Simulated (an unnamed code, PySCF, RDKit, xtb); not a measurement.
# C3H3FSe: which of the isomers drawn lies lowest?, part 2 of 2

Which of a sample of isomers of C3H3FSe is the most stable in the gas at 298.15 K, and what are its properties? The sample is small against all isomers, and the most stable one of this formula need not be in it.

xtb, the unnamed code and PySCF; isolated molecules. Earlier steps stand in the parts before.

**11. c387a at CCSD(T)/def2-SVP**

Input file input.yaml:

```yaml
crystal:
  periodic: [false, false, false]
  atoms:
    - {symbol: C, position_ang: [0.543141, -1.406069, 0.648390]}
    - {symbol: C, position_ang: [0.108733, -0.358724, 1.372470]}
    - {symbol: C, position_ang: [0.199130, 1.033965, 0.956244]}
    - {symbol: F, position_ang: [-0.319363, 1.833988, 1.895524]}
    - {symbol: Se, position_ang: [0.863297, 1.725874, -0.529859]}
    - {symbol: H, position_ang: [1.005774, -1.251550, -0.332034]}
    - {symbol: H, position_ang: [0.441810, -2.426729, 1.025852]}
    - {symbol: H, position_ang: [-0.354861, -0.510813, 2.354649]}
basis:
  gaussian: {orbitals: def2-SVP}
correlation: {method: ccsd_t, frozen_orbitals: {Se: 9, H: 0, F: 1, C: 1}}
```

Run with:

```
dft run input.yaml --threads 2 --pin off --max-ram 4350MiB --events-out events.jsonl --progress --plain --runs-dir runs
```

Standard output, cut to the lines that bear on the results:

```text
Warning: RAYON_NUM_THREADS=2 ignored (pool sized by the plan → 2); use --threads N
Functional definition: HF
  name "HF"
[...]
1030 factors; integrals over basis functions are off by at most 1.6e-3 eV
[...]
mean field -71133.59538409 eV, -2614.1114142825 hartree, gradient 8.9e-7 eV, S^2 0.000000; 1 other end points of the search recorded, 0 dependent functions left out; unrestricted orbitals would lower it
[...]
13 core orbitals not correlated: weight in the atoms' cores, before any rotation towards them, 1.000 or more for the frozen orbitals, at most 0.000 for the correlated occupied ones
reference -71133.59538409 eV, -2614.1114142825 hartree; 19, 19 occupied and 71, 71 virtual orbitals, 1030 factors
second order -22.04173143 eV of doubles, -0.00000000 eV of singles
cycle   1  -21.91357939 eV  change    1.3e-1 eV  update   1.3e-1
[...]
cycle  11  -22.71825428 eV  change    1.3e-5 eV  update   2.2e-5
perturbative correction -0.83023720 eV, -0.0305106542 hartree
Total energy: -71157.14387556 eV, -2614.9768053825 hartree
```

It took 26 s on 2 threads of Intel Xeon at 2.50GHz (Skylake/Cascade Lake), shared host; peak memory 0.48 GiB.

For c387b, c387a, c572b, c116b the log finds that unrestricted Hartree-Fock orbitals lie lower, a sign to watch the closed-shell reference there.

**12. The ranking**

Energies in kcal/mol from c387b; G adds the thermal terms to the CCSD(T)/def2-SVP + MP2/def2-TZVPP - MP2/def2-SVP energy. The columns left of the relaxed level are at the tight-binding geometries.

| label | SMILES | spin | GFN2-xTB | HF/STO-3G | r2SCAN-D4/def2-SVP | r2SCAN-D4/def2-SVP, relaxed | HF/def2-SVP | MP2/def2-SVP | CCSD(T)/def2-SVP + MP2/def2-TZVPP - MP2/def2-SVP | G | share at equilibrium | T1 |
| --- | --- | --- | --- | --- | --- | --- | --- | --- | --- | --- | --- | --- |
| c387b | C=CC(F)=[Se] | singlet | 0.0 | 0.0 | 0.0 | 0.0 | 0.0 | 0.0 | 0.0 | 0.0 | 87.6 % | 0.017 |
| c387a | C=CC(F)=[Se] | singlet | 0.1 | -0.3 | 2.1 | 1.9 | 1.7 | 1.6 | 1.5 | 1.2 | 12.3 % | 0.018 |
| c116b | F/C=C/C=[Se] | singlet | 1.9 | 7.1 | 4.7 | 4.8 | 3.7 | 4.6 | 4.3 | 4.2 | 0.1 % | 0.016 |
| c572b | F/C=C\C=[Se] | singlet | 2.4 | 7.2 | 4.5 | 4.8 | 3.4 | 4.3 | 4.4 | 4.4 | < 0.1 % | 0.016 |

Lowest found: c387b, `C=CC(F)=[Se]`, a singlet of point group Cs. Bond lengths: C1–C2 1.349 Å, C2–C3 1.449 Å, C3–F4 1.337 Å, C3–Se5 1.769 Å, C1–H6 1.093 Å, C1–H7 1.093 Å, C2–H8 1.093 Å. Angles: C1–C2–C3 123.0°, C2–C3–F4 113.2°, C2–C3–Se5 126.2°, F4–C3–Se5 120.6°, C1–C2–H8 121.6°, C3–C2–H8 115.4°, C2–C1–H6 121.2°, C2–C1–H7 120.9°, H6–C1–H7 118.0°.

```xyz
8

C     0.5599   -0.0886   -0.1248
C    -0.6760    0.2544    0.2923
C    -1.8855   -0.2379   -0.3350
F    -1.6488   -1.0608   -1.3620
Se   -3.5431    0.1549    0.1402
H     0.7036   -0.7662   -0.9707
H     1.4494    0.3040    0.3746
H    -0.8283    0.9311    1.1373
```

**13. Density, orbitals and dipole (PBE0/def2-TZVPD)**

Input file input.yaml:

```yaml
basis:
  gaussian:
    orbitals: def2-TZVPD
crystal:
  periodic: [false, false, false]
  atoms:
    - {symbol: C, position_ang: [0.559880, -0.088614, -0.124820]}
    - {symbol: C, position_ang: [-0.675954, 0.254355, 0.292344]}
    - {symbol: C, position_ang: [-1.885491, -0.237884, -0.335048]}
    - {symbol: F, position_ang: [-1.648757, -1.060756, -1.361993]}
    - {symbol: Se, position_ang: [-3.543057, 0.154927, 0.140216]}
    - {symbol: H, position_ang: [0.703570, -0.766181, -0.970715]}
    - {symbol: H, position_ang: [1.449359, 0.304024, 0.374645]}
    - {symbol: H, position_ang: [-0.828342, 0.931059, 1.137326]}
hamiltonian:
  xc: {name: PBE0}
output: {forces: true, orbitals: {seedname: orbitals}}
```

Run with:

```
dft run input.yaml --threads 2 --pin off --max-ram 4350MiB --events-out events.jsonl --progress --plain --runs-dir runs
```

Standard output, cut to the lines that bear on the results:

```text
Warning: RAYON_NUM_THREADS=2 ignored (pool sized by the plan → 2); use --threads N
Functional definition: PBE0
  name "PBE0"
[...]
1325 factors; their error is unknown
[...]
mean field -71213.31599134 eV, -2617.0410925625 hartree, gradient 1.7e-5 eV, S^2 0.000000; 0 other end points of the search recorded, 0 dependent functions left out
[...]
reference -71213.31603396 eV, -2617.0410941287 hartree; 32, 32 occupied and 203, 203 virtual orbitals, 1325 factors
Total energy: -71213.31603396 eV, -2617.0410941287 hartree
Atom 0 at     0.559880    -0.088614    -0.124820 Å, force    -0.375142     0.091232     0.110933 eV/Å
Atom 1 at    -0.675954     0.254355     0.292344 Å, force     0.435009    -0.040490    -0.046769 eV/Å
Atom 2 at    -1.885491    -0.237884    -0.335048 Å, force     0.011454     0.000035     0.000681 eV/Å
Atom 3 at    -1.648757    -1.060756    -1.361993 Å, force    -0.109288     0.166878     0.207624 eV/Å
Atom 4 at    -3.543057     0.154927     0.140216 Å, force     0.317637    -0.085074    -0.103365 eV/Å
Atom 5 at     0.703570    -0.766181    -0.970715 Å, force    -0.027392     0.225872     0.281640 eV/Å
Atom 6 at     1.449359     0.304024     0.374645 Å, force    -0.293720    -0.124654    -0.158335 eV/Å
Atom 7 at    -0.828342     0.931059     1.137326 Å, force     0.041442    -0.233799    -0.292410 eV/Å
Dipole moment:     0.572029     0.091014     0.119367 e Å
```

Wall time 20 s (2 threads of Intel Xeon at 2.50GHz (Skylake/Cascade Lake), shared host); peak memory 0.68 GiB.

**14. Frequencies after a tight-binding relaxation (GFN2-xTB)**

Input file start.xyz:

```xyz
8
c387b
C      0.559880    -0.088614    -0.124820
C     -0.675954     0.254355     0.292344
C     -1.885491    -0.237884    -0.335048
F     -1.648757    -1.060756    -1.361993
Se    -3.543057     0.154927     0.140216
H      0.703570    -0.766181    -0.970715
H      1.449359     0.304024     0.374645
H     -0.828342     0.931059     1.137326
```

Run with:

```
xtb start.xyz --gfn 2 --ohess tight
```

Standard output, cut to the lines that bear on the results:

```text
* xtb version 6.7.1
[...]
          :  # basis functions                  29          :
[...]
          :  # electrons                        28          :
[...]
          :  Hamiltonian                  GFN2-xTB          :
[...]
          :  net charge                          0          :
          :  unpaired electrons                  0          :
[...]
   *** convergence criteria satisfied after 12 iterations ***
[...]
   *** GEOMETRY OPTIMIZATION CONVERGED AFTER 5 ITERATIONS ***
[...]
   *** convergence criteria satisfied after 3 iterations ***
[...]
         ::                     SUMMARY                     ::
         :::::::::::::::::::::::::::::::::::::::::::::::::::::
         :: total energy             -15.803749352856 Eh    ::
         :: gradient norm              0.000403361318 Eh/a0 ::
         :: HOMO-LUMO gap              1.172760480083 eV    ::
         ::.................................................::
         :: SCC energy               -15.961195112983 Eh    ::
         :: -> isotropic ES            0.012117742836 Eh    ::
         :: -> anisotropic ES         -0.000565087903 Eh    ::
         :: -> anisotropic XC          0.005075438293 Eh    ::
         :: -> dispersion             -0.004715094903 Eh    ::
         :: repulsion energy           0.157445760127 Eh    ::
         :: add. restraining           0.000000000000 Eh    ::
         :: total charge              -0.000000000000 e     ::
         :::::::::::::::::::::::::::::::::::::::::::::::::::::
[...]
        14        2.0000           -0.3805134             -10.3543 (HOMO)
        15                         -0.3374155              -9.1815 (LUMO)
[...]
     #   Z          covCN         q      C6AA      α(0)
     1   6 C        2.842    -0.057    29.400     8.886
     2   6 C        2.937    -0.035    28.878     8.813
     3   6 C        2.753     0.199    23.766     7.983
     4   9 F        0.827    -0.175    10.981     3.915
     5  34 Se       1.069    -0.150   231.851    26.681
     6   1 H        0.926     0.077     2.012     2.218
     7   1 H        0.926     0.068     2.106     2.269
     8   1 H        0.926     0.074     2.045     2.236
[...]
          | TOTAL ENERGY              -15.803749352856 Eh   |
          | TOTAL ENTHALPY            -15.748117906105 Eh   |
          | TOTAL FREE ENERGY         -15.784868797492 Eh   |
          | GRADIENT NORM               0.000403284476 Eh/α |
[...]
```

**15. Electronic excitations (TD-CAM-B3LYP/def2-SVPD)**

An in-house driver calls PySCF's response routines at TD-CAM-B3LYP/def2-SVPD; it has no typed input.

Standard output:

```text
coarse grid: 35592 points
cycle   1  E = -2616.9691394977  dE = -2.263e-01  |g| = 5.981e-01  |ddm| = 4.065e+00
cycle   2  E = -2616.8565624434  dE =  1.126e-01  |g| = 9.445e-01  |ddm| = 1.910e+00
cycle   3  E = -2617.0617808203  dE = -2.052e-01  |g| = 9.521e-02  |ddm| = 1.297e+00
cycle   4  E = -2617.0628488917  dE = -1.068e-03  |g| = 5.025e-02  |ddm| = 1.440e-01
cycle   5  E = -2617.0633982786  dE = -5.494e-04  |g| = 1.214e-02  |ddm| = 8.372e-02
cycle   6  E = -2617.0634329994  dE = -3.472e-05  |g| = 3.988e-03  |ddm| = 2.300e-02
cycle   7  E = -2617.0634382404  dE = -5.241e-06  |g| = 1.414e-03  |ddm| = 1.002e-02
final grid: 74424 points
cycle   8  E = -2617.0634266799  dE = -3.614e-07  |g| = 1.675e-03  |ddm| = 6.139e-03
cycle   9  E = -2617.0634260290  dE =  6.510e-07  |g| = 2.418e-03  |ddm| = 5.019e-03
cycle  10  E = -2617.0634274895  dE = -1.461e-06  |g| = 1.913e-04  |ddm| = 3.150e-03
cycle  11  E = -2617.0634275045  dE = -1.497e-08  |g| = 1.146e-04  |ddm| = 4.636e-04
cycle  12  E = -2617.0634275112  dE = -6.751e-09  |g| = 4.292e-05  |ddm| = 5.551e-04
cycle  13  E = -2617.0634275118  dE = -5.502e-10  |g| = 6.286e-06  |ddm| = 6.817e-05
converged SCF energy = -2617.0634275118

Static polarisability (au): isotropic 74.724, principal 45.352 57.984 120.835

Singlet excitations
state   eV       nm        f      main configurations
  1   2.2486    551.4   0.00003   H->L 0.98
  2   4.3969    282.0   0.45635   H-1->L 0.95
  3   5.7644    215.1   0.00525   H-3->L 0.97
  4   6.0589    204.6   0.05265   H-2->L 0.91
  5   6.2235    199.2   0.00599   H->L+2 0.64, H->L+1 0.14
  6   6.3517    195.2   0.10606   H->L+1 0.55, H->L+2 0.25, H->L+5 0.09
  7   6.5322    189.8   0.00217   H->L+3 0.96
  8   6.9416    178.6   0.00691   H-1->L+1 0.88

Triplet excitations (Tamm-Dancoff, eV): 1.8682 2.0526 4.0370
```

The roots found:

| excited state | energy (eV) | strength |
| --- | --- | --- |
| 1 | 2.249 | 0.0000 |
| 2 | 4.397 | 0.4563 |
| 3 | 5.764 | 0.0053 |
| 4 | 6.059 | 0.0527 |
| 5 | 6.223 | 0.0060 |
| 6 | 6.352 | 0.1061 |
| 7 | 6.532 | 0.0022 |
| 8 | 6.942 | 0.0069 |

**16. NMR shieldings (GIAO PBE0/pcSseg-1)**

An in-house driver calls PySCF's response routines at GIAO PBE0/pcSseg-1; it has no typed input.

Standard output:

```text
coarse grid: 35592 points
cycle   1  E = -2616.6108093995  dE = -3.941e-01  |g| = 7.956e-01  |ddm| = 2.818e+00
cycle   2  E = -2616.4898331387  dE =  1.210e-01  |g| = 9.355e-01  |ddm| = 1.069e+00
cycle   3  E = -2616.6427024824  dE = -1.529e-01  |g| = 3.699e-01  |ddm| = 9.941e-01
cycle   4  E = -2616.6738851901  dE = -3.118e-02  |g| = 1.135e-01  |ddm| = 4.338e-01
cycle   5  E = -2616.6766164091  dE = -2.731e-03  |g| = 3.540e-02  |ddm| = 1.431e-01
cycle   6  E = -2616.6768720214  dE = -2.556e-04  |g| = 8.088e-03  |ddm| = 3.716e-02
cycle   7  E = -2616.6768858586  dE = -1.384e-05  |g| = 2.900e-03  |ddm| = 7.275e-03
cycle   8  E = -2616.6768876741  dE = -1.815e-06  |g| = 8.732e-04  |ddm| = 2.634e-03
final grid: 74424 points
cycle   9  E = -2616.6768716896  dE =  5.857e-07  |g| = 1.672e-03  |ddm| = 3.238e-03
cycle  10  E = -2616.6768690952  dE =  2.594e-06  |g| = 3.405e-03  |ddm| = 5.489e-03
cycle  11  E = -2616.6768725144  dE = -3.419e-06  |g| = 3.449e-04  |ddm| = 3.688e-03
cycle  12  E = -2616.6768725426  dE = -2.818e-08  |g| = 5.896e-05  |ddm| = 3.423e-04
cycle  13  E = -2616.6768725436  dE = -9.386e-10  |g| = 1.183e-05  |ddm| = 5.898e-05
converged SCF energy = -2616.6768725436

GIAO shielding tensors (ppm)
atom      isotropic    diamagn.    paramagn.     s11        s22        s33       span
  0 C       51.430     254.974    -203.544    -65.598     48.566    171.323    236.921
  1 C       37.233     256.146    -218.913    -72.797     58.718    125.778    198.575
  2 C      -51.855     248.110    -299.964   -271.741     46.445     69.732    341.472
  3 F       93.338     475.682    -382.345   -203.443    129.615    353.841    557.284
  4 Se      82.794    2997.608   -2914.813  -1793.428    353.635   1688.177   3481.605
  5 H       24.864      30.041      -5.176     22.135     23.683     28.775      6.640
  6 H       25.247      29.932      -4.685     23.157     24.652     27.933      4.776
  7 H       24.260      30.642      -6.382     20.774     21.554     30.452      9.679
```

Isotropic shieldings (absolute, not shifts; non-relativistic, which misses 10 ppm and more beside bromine and heavier atoms):

| atoms | shielding (ppm) |
| --- | --- |
| C1 | 51.4 |
| C2 | 37.2 |
| C3 | -51.9 |
| F4 | 93.3 |
| Se5 | 82.8 |
| H6 | 24.86 |
| H7 | 25.25 |
| H8 | 24.26 |

**17. The cation at the same geometry (PBE0/def2-TZVPD)**

input.yaml: that of step 13 with these lines changed.

```diff
@@ -1,4 +1 @@
-basis:
-  gaussian:
-    orbitals: def2-TZVPD
 crystal:
@@ -14,4 +11,10 @@
     - {symbol: H, position_ang: [-0.828342, 0.931059, 1.137326]}
+basis:
+  gaussian:
+    orbitals: def2-TZVPD
+total_charge: 1
+magnetization:
+  spin_polarized: true
+  initial_magnetization: 1
 hamiltonian:
-  xc: {name: PBE0}
-output: {forces: true, orbitals: {seedname: orbitals}}
+  xc: pbe0
```

Run with:

```
dft run input.yaml --threads 2 --pin off --max-ram 4350MiB --events-out events.jsonl --progress --plain --runs-dir runs
```

Standard output:

```text
Warning: RAYON_NUM_THREADS=2 ignored (pool sized by the plan → 2); use --threads N
Functional definition: PBE0
  name "PBE0"
  parameter a = 0.25
  parameter kappa = 0.804
  parameter beta = 0.06672455060314922
  exchange = (1 - a)*pbe_x(kappa = kappa, mu = beta*pi^2/3) + a*exact_x
  correlation = pbe_c(beta = beta)
1325 factors; their error is unknown
mean field evaluation 1: about -71179.0352 eV, gradient 6.8e1 eV
mean field evaluation 2: about -71027.5326 eV, gradient 1.8e2 eV
mean field evaluation 4: about -71202.9658 eV, gradient 2.0e1 eV
mean field evaluation 8: about -71204.2505 eV, gradient 2.0e-1 eV
mean field evaluation 16: about -71204.5318 eV, gradient 3.1e-3 eV
mean field evaluation 32: about -71204.5160 eV, gradient 1.5e0 eV
mean field -71204.53180664 eV, -2616.7182797290 hartree, gradient 1.7e-5 eV, S^2 0.761960; 4 other end points of the search recorded, 0 dependent functions left out
reference -71204.53183831 eV, -2616.7182808926 hartree; 32, 31 occupied and 203, 204 virtual orbitals, 1325 factors
Total energy: -71204.53183831 eV, -2616.7182808926 hartree
```

Wall time 41 s (2 threads of Intel Xeon at 2.50GHz (Skylake/Cascade Lake), shared host); peak memory 0.85 GiB.

Difference from the parent: 8.78 eV.

**18. The anion at the same geometry (PBE0/def2-TZVPD)**

input.yaml: that of step 17 with these lines changed.

```diff
@@ -12,9 +12,6 @@
 basis:
-  gaussian:
-    orbitals: def2-TZVPD
-total_charge: 1
-magnetization:
-  spin_polarized: true
-  initial_magnetization: 1
-hamiltonian:
-  xc: pbe0
+  gaussian: {orbitals: def2-TZVPD}
+total_charge: -1
+magnetization: {spin_polarized: true, initial_magnetization: 1}
+hamiltonian: {xc: {name: PBE0}}
+scf: {lower_state_search: "off"}
```

Run with:

```
dft run input.yaml --threads 2 --pin off --max-ram 4350MiB --events-out events.jsonl --progress --plain --runs-dir runs
```

Standard output, cut to the lines that bear on the results:

```text
Warning: RAYON_NUM_THREADS=2 ignored (pool sized by the plan → 2); use --threads N
Functional definition: PBE0
  name "PBE0"
[...]
1325 factors; their error is unknown
[...]
mean field -71214.57778841 eV, -2617.0874627495 hartree, gradient 6.4e-6 eV, S^2 0.765937; 0 other end points of the search recorded, 0 dependent functions left out
reference -71214.57783232 eV, -2617.0874643633 hartree; 33, 32 occupied and 202, 203 virtual orbitals, 1325 factors
Total energy: -71214.57783232 eV, -2617.0874643633 hartree
Checks for a lower state left out: stability, starts, cluster_reference, orbital_swaps, neighbouring_geometries, increment
```

It took 19 s on 2 threads of Intel Xeon at 2.50GHz (Skylake/Cascade Lake), shared host; peak memory 0.76 GiB.

Parent less the species with the added electron: 1.26 eV.

**19. The triplet at the same geometry (PBE0/def2-TZVPD)**

input.yaml: that of step 18 with these lines changed.

```diff
@@ -12,6 +12,8 @@
 basis:
-  gaussian: {orbitals: def2-TZVPD}
-total_charge: -1
-magnetization: {spin_polarized: true, initial_magnetization: 1}
-hamiltonian: {xc: {name: PBE0}}
-scf: {lower_state_search: "off"}
+  gaussian:
+    orbitals: def2-TZVPD
+magnetization:
+  spin_polarized: true
+  initial_magnetization: 2
+hamiltonian:
+  xc: pbe0
```

Run with:

```
dft run input.yaml --threads 2 --pin off --max-ram 4350MiB --events-out events.jsonl --progress --plain --runs-dir runs
```

Standard output:

```text
Warning: RAYON_NUM_THREADS=2 ignored (pool sized by the plan → 2); use --threads N
Functional definition: PBE0
  name "PBE0"
  parameter a = 0.25
  parameter kappa = 0.804
  parameter beta = 0.06672455060314922
  exchange = (1 - a)*pbe_x(kappa = kappa, mu = beta*pi^2/3) + a*exact_x
  correlation = pbe_c(beta = beta)
1325 factors; their error is unknown
mean field evaluation 1: about -71198.0423 eV, gradient 4.9e1 eV
mean field evaluation 2: about -71113.8764 eV, gradient 1.1e2 eV
mean field evaluation 4: about -71210.3546 eV, gradient 1.3e1 eV
mean field evaluation 8: about -71211.2246 eV, gradient 5.3e-1 eV
mean field evaluation 16: about -71211.5113 eV, gradient 3.3e-3 eV
mean field evaluation 32: about -71211.5113 eV, gradient 2.0e-5 eV
mean field -71211.51130131 eV, -2616.9747714273 hartree, gradient 1.1e-5 eV, S^2 2.031919; 2 other end points of the search recorded, 0 dependent functions left out
reference -71211.51134346 eV, -2616.9747729760 hartree; 33, 31 occupied and 202, 204 virtual orbitals, 1325 factors
Total energy: -71211.51134346 eV, -2616.9747729760 hartree
```

Wall time 63 s (2 threads of Intel Xeon at 2.50GHz (Skylake/Cascade Lake), shared host); peak memory 1.2 GiB.

It lies 1.80 eV above the singlet.

**20. Summary of results**

This closing draws on all 2 parts.

```
                                                     quantity                                                                     value
                                       lowest structure found                                                 C=CC(F)=[Se], singlet, Cs
                                                next finalist                           C=CC(F)=[Se], singlet, 1.2 kcal/mol higher in G
                    share at equilibrium, among the finalists                                                                    87.6 %
                                                       funnel  44 starts, 41 minima at GFN2-xTB, 15 screening runs, 5 relaxed, 4 ranked
harmonic wavenumbers, lowest and highest (r2SCAN-D4/def2-SVP)                                                         124 and 3270 cm⁻¹
                          rotational constants, same geometry                                             0.2939, 0.05748, 0.04807 cm⁻¹
                              dipole moment (PBE0/def2-TZVPD)                                                                    2.84 D
                                HOMO energy (PBE0/def2-TZVPD)                                                                  -6.76 eV
                                LUMO energy (PBE0/def2-TZVPD)                                                                  -3.05 eV
                              HOMO–LUMO gap (PBE0/def2-TZVPD)                                                                   3.71 eV
                   lowest excitation (TD-CAM-B3LYP/def2-SVPD)                                                       2.25 eV (f = 0.000)
                 strongest of the states computed, same level                                                       4.40 eV (f = 0.456)
          lowest triplet excitation, same level, Tamm-Dancoff                                                                   1.87 eV
                                   vertical ionisation energy                                                                   8.78 eV
                                   vertical electron affinity                                                                   1.26 eV
                                vertical triplet less singlet                                                                  +1.80 eV
```

The lowest structure found is `C=CC(F)=[Se]`. The next finalist is drawn with the same bonds. At 1.2 kcal/mol the two aren't resolved. GFN2-xTB, r2SCAN-D4/def2-SVP, r2SCAN-D4/def2-SVP, relaxed, HF/def2-SVP and MP2/def2-SVP already put its bonding pattern lowest among the structures in one piece; HF/STO-3G favours the singlet FC1=CC[Se]1 (c417a, not a finalist). 20 minima inside the window were never screened. The search is not exhaustive (a finite list of starts, one conformer a finalist), so a lower isomer can't be ruled out. Only 31 drawn patterns were tried, so whole families of isomers are missing, and the result ranks this sample alone.
